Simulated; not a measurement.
# CH5AlFN (SMILES C[NH][AlH][F]): CAM-B3LYP/def2-SVP

Aim: the energy change on altering one bond length of CH5AlFN at CAM-B3LYP/def2-SVP, from 2 runs. 

The calculation is run with an electronic-structure code.

122 further runs of the same task are left out: 122 set aside as unsound or not needed. Runs told in other sessions of the task aren't counted.

## Step 1: Starting point

CH5AlFN: 9 atoms, total charge 0, spin state singlet. SMILES: `C[NH][AlH][F]`. The coordinates come from a PBE0-D4/def2-TZVP relaxation. This is one conformer, not always the lowest.

Bond lengths: C1–N2 1.448 Å, N2–Al3 1.758 Å, Al3–F4 1.652 Å, C1–H5 1.096 Å, C1–H6 1.093 Å, C1–H7 1.096 Å, N2–H8 1.009 Å, Al3–H9 1.571 Å. Some angles: C1–N2–Al3 127.2°, N2–Al3–F4 117.9°, C1–N2–H8 112.3°, Al3–N2–H8 120.5°, N2–C1–H5 112.3°, N2–C1–H6 110.0°, N2–C1–H7 112.3°, N2–Al3–H9 122.1°, F4–Al3–H9 120.1°, H5–C1–H6 107.1°.

## Step 2: A single-point energy at CAM-B3LYP/def2-SVP

run.yaml reads:

```yaml
crystal:
  periodic: [false, false, false]
  atoms:
    - {symbol: C, position_ang: [-0.498500, 0.834500, -0.836100]}
    - {symbol: N, position_ang: [-0.009500, -0.442400, -0.359300]}
    - {symbol: Al, position_ang: [0.650300, -0.801700, 1.230200]}
    - {symbol: F, position_ang: [1.143100, -2.349500, 1.529300]}
    - {symbol: H, position_ang: [-1.557500, 0.796500, -1.116400]}
    - {symbol: H, position_ang: [-0.401400, 1.589000, -0.050800]}
    - {symbol: H, position_ang: [0.064700, 1.198400, -1.703100]}
    - {symbol: H, position_ang: [-0.081000, -1.165900, -1.058800]}
    - {symbol: H, position_ang: [0.778300, 0.294800, 2.347800]}
basis:
  gaussian: {orbitals: def2-SVP}
hamiltonian: {xc: {name: CAM-B3LYP}}
accuracy: high
output: {orbitals: {seedname: orbitals}}
```

Started as:

```sh
$ dft run run.yaml --threads 1 --pin off --max-ram 2610MiB --events-out events.jsonl --progress --plain --runs-dir runs
```

The program printed:

```text
Warning: RAYON_NUM_THREADS=1 ignored (pool sized by the plan → 1); use --threads N
Functional definition: CAM-B3LYP
  name "CAM-B3LYP"
  parameter alpha = 0.19
  parameter beta = 0.46
  parameter omega = 0.33/bohr
  parameter ac = 0.81
  exchange = (1 - alpha - beta)*b88_x + beta*b88_x_sr(omega) + alpha*exact_x + beta*exact_x_lr(omega)
  correlation = (1 - ac)*vwn5_c + ac*lyp_c
1942 factors; integrals over basis functions are off by at most 8.1e-9 eV
409 factors; integrals over basis functions are off by at most 2.3e-9 eV
mean field evaluation 1: about -11910.1105 eV, gradient 5.8e1 eV
mean field evaluation 2: about -11906.1184 eV, gradient 7.4e1 eV
mean field evaluation 4: about -11916.7657 eV, gradient 2.5e0 eV
mean field evaluation 8: about -11916.9102 eV, gradient 1.3e-1 eV
mean field evaluation 16: about -11916.9103 eV, gradient 1.4e-5 eV
mean field -11916.91025452 eV, -437.9383742817 hartree, gradient 3.0e-8 eV, S^2 0.000000; 0 other end points of the search recorded, 0 dependent functions left out
reference -11916.91027517 eV, -437.9383750406 hartree; 20, 20 occupied and 65, 65 virtual orbitals, 1942 factors
Total energy: -11916.91027517 eV, -437.9383750406 hartree
```

Wall time 7.2 s (1 thread of Arm Neoverse V2, shared host); peak memory 0.3 GiB.

## Step 3: The distorted shape at the same level

molecule.yaml reads:

```yaml
crystal:
  periodic: [false, false, false]
  atoms:
    - {symbol: C, position_ang: [-0.572416, 1.066656, -0.880962]}
    - {symbol: N, position_ang: [-0.083416, -0.210244, -0.404162]}
    - {symbol: Al, position_ang: [0.576384, -0.569544, 1.185338]}
    - {symbol: F, position_ang: [1.143100, -2.349500, 1.529300]}
    - {symbol: H, position_ang: [-1.631416, 1.028656, -1.161262]}
    - {symbol: H, position_ang: [-0.475316, 1.821156, -0.095662]}
    - {symbol: H, position_ang: [-0.009216, 1.430556, -1.747962]}
    - {symbol: H, position_ang: [-0.154916, -0.933744, -1.103662]}
    - {symbol: H, position_ang: [0.704384, 0.526956, 2.302938]}
basis:
  gaussian:
    orbitals: def2-SVP
hamiltonian:
  xc: {name: CAM-B3LYP}
output:
  orbitals: {seedname: orbitals}
accuracy: high
```

Started as:

```sh
$ dft run molecule.yaml --threads 1 --pin off --max-ram 2610MiB --events-out events.jsonl --progress --plain --runs-dir runs
```

The program printed, cut to the lines that bear on the results:

```text
Warning: RAYON_NUM_THREADS=1 ignored (pool sized by the plan → 1); use --threads N
[... 8 set-up lines as earlier in the session ...]
1937 factors; integrals over basis functions are off by at most 7.6e-9 eV
413 factors; integrals over basis functions are off by at most 2.3e-9 eV
mean field evaluation 1: about -11909.1804 eV, gradient 5.9e1 eV
mean field evaluation 2: about -11903.7045 eV, gradient 8.1e1 eV
mean field evaluation 4: about -11916.1718 eV, gradient 2.3e0 eV
mean field evaluation 8: about -11916.3138 eV, gradient 2.3e-1 eV
mean field evaluation 16: about -11916.3139 eV, gradient 1.7e-5 eV
mean field -11916.31389630 eV, -437.9164585212 hartree, gradient 2.9e-8 eV, S^2 0.000000; 0 other end points of the search recorded, 0 dependent functions left out
reference -11916.31391692 eV, -437.9164592793 hartree; 20, 20 occupied and 65, 65 virtual orbitals, 1937 factors
Total energy: -11916.31391692 eV, -437.9164592793 hartree
```

Run time: 7.2 s. Hardware: 1 thread of Arm Neoverse V2, shared host; peak memory 0.3 GiB.

## Step 4: Results

At CAM-B3LYP/def2-SVP:

| quantity | value |
| --- | --- |
| first shape: total energy | -437.93838 Eh |
| first shape: HOMO energy | -8.29 eV |
| first shape: LUMO energy | 1.01 eV |
| first shape: HOMO–LUMO gap | 9.30 eV |
| distorted shape: total energy | -437.91646 Eh |
| distorted shape: HOMO energy | -8.53 eV |
| distorted shape: LUMO energy | 0.65 eV |
| distorted shape: HOMO–LUMO gap | 9.18 eV |
| energy change with the Al3–F4 bond stretched from 1.652 to 1.899 Å | 0.596 eV |

With the Al3–F4 bond stretched from 1.652 to 1.899 Å the energy rises by 0.60 eV (57.5 kJ/mol). The first shape isn't relaxed at this level, so the change isn't measured from a minimum.
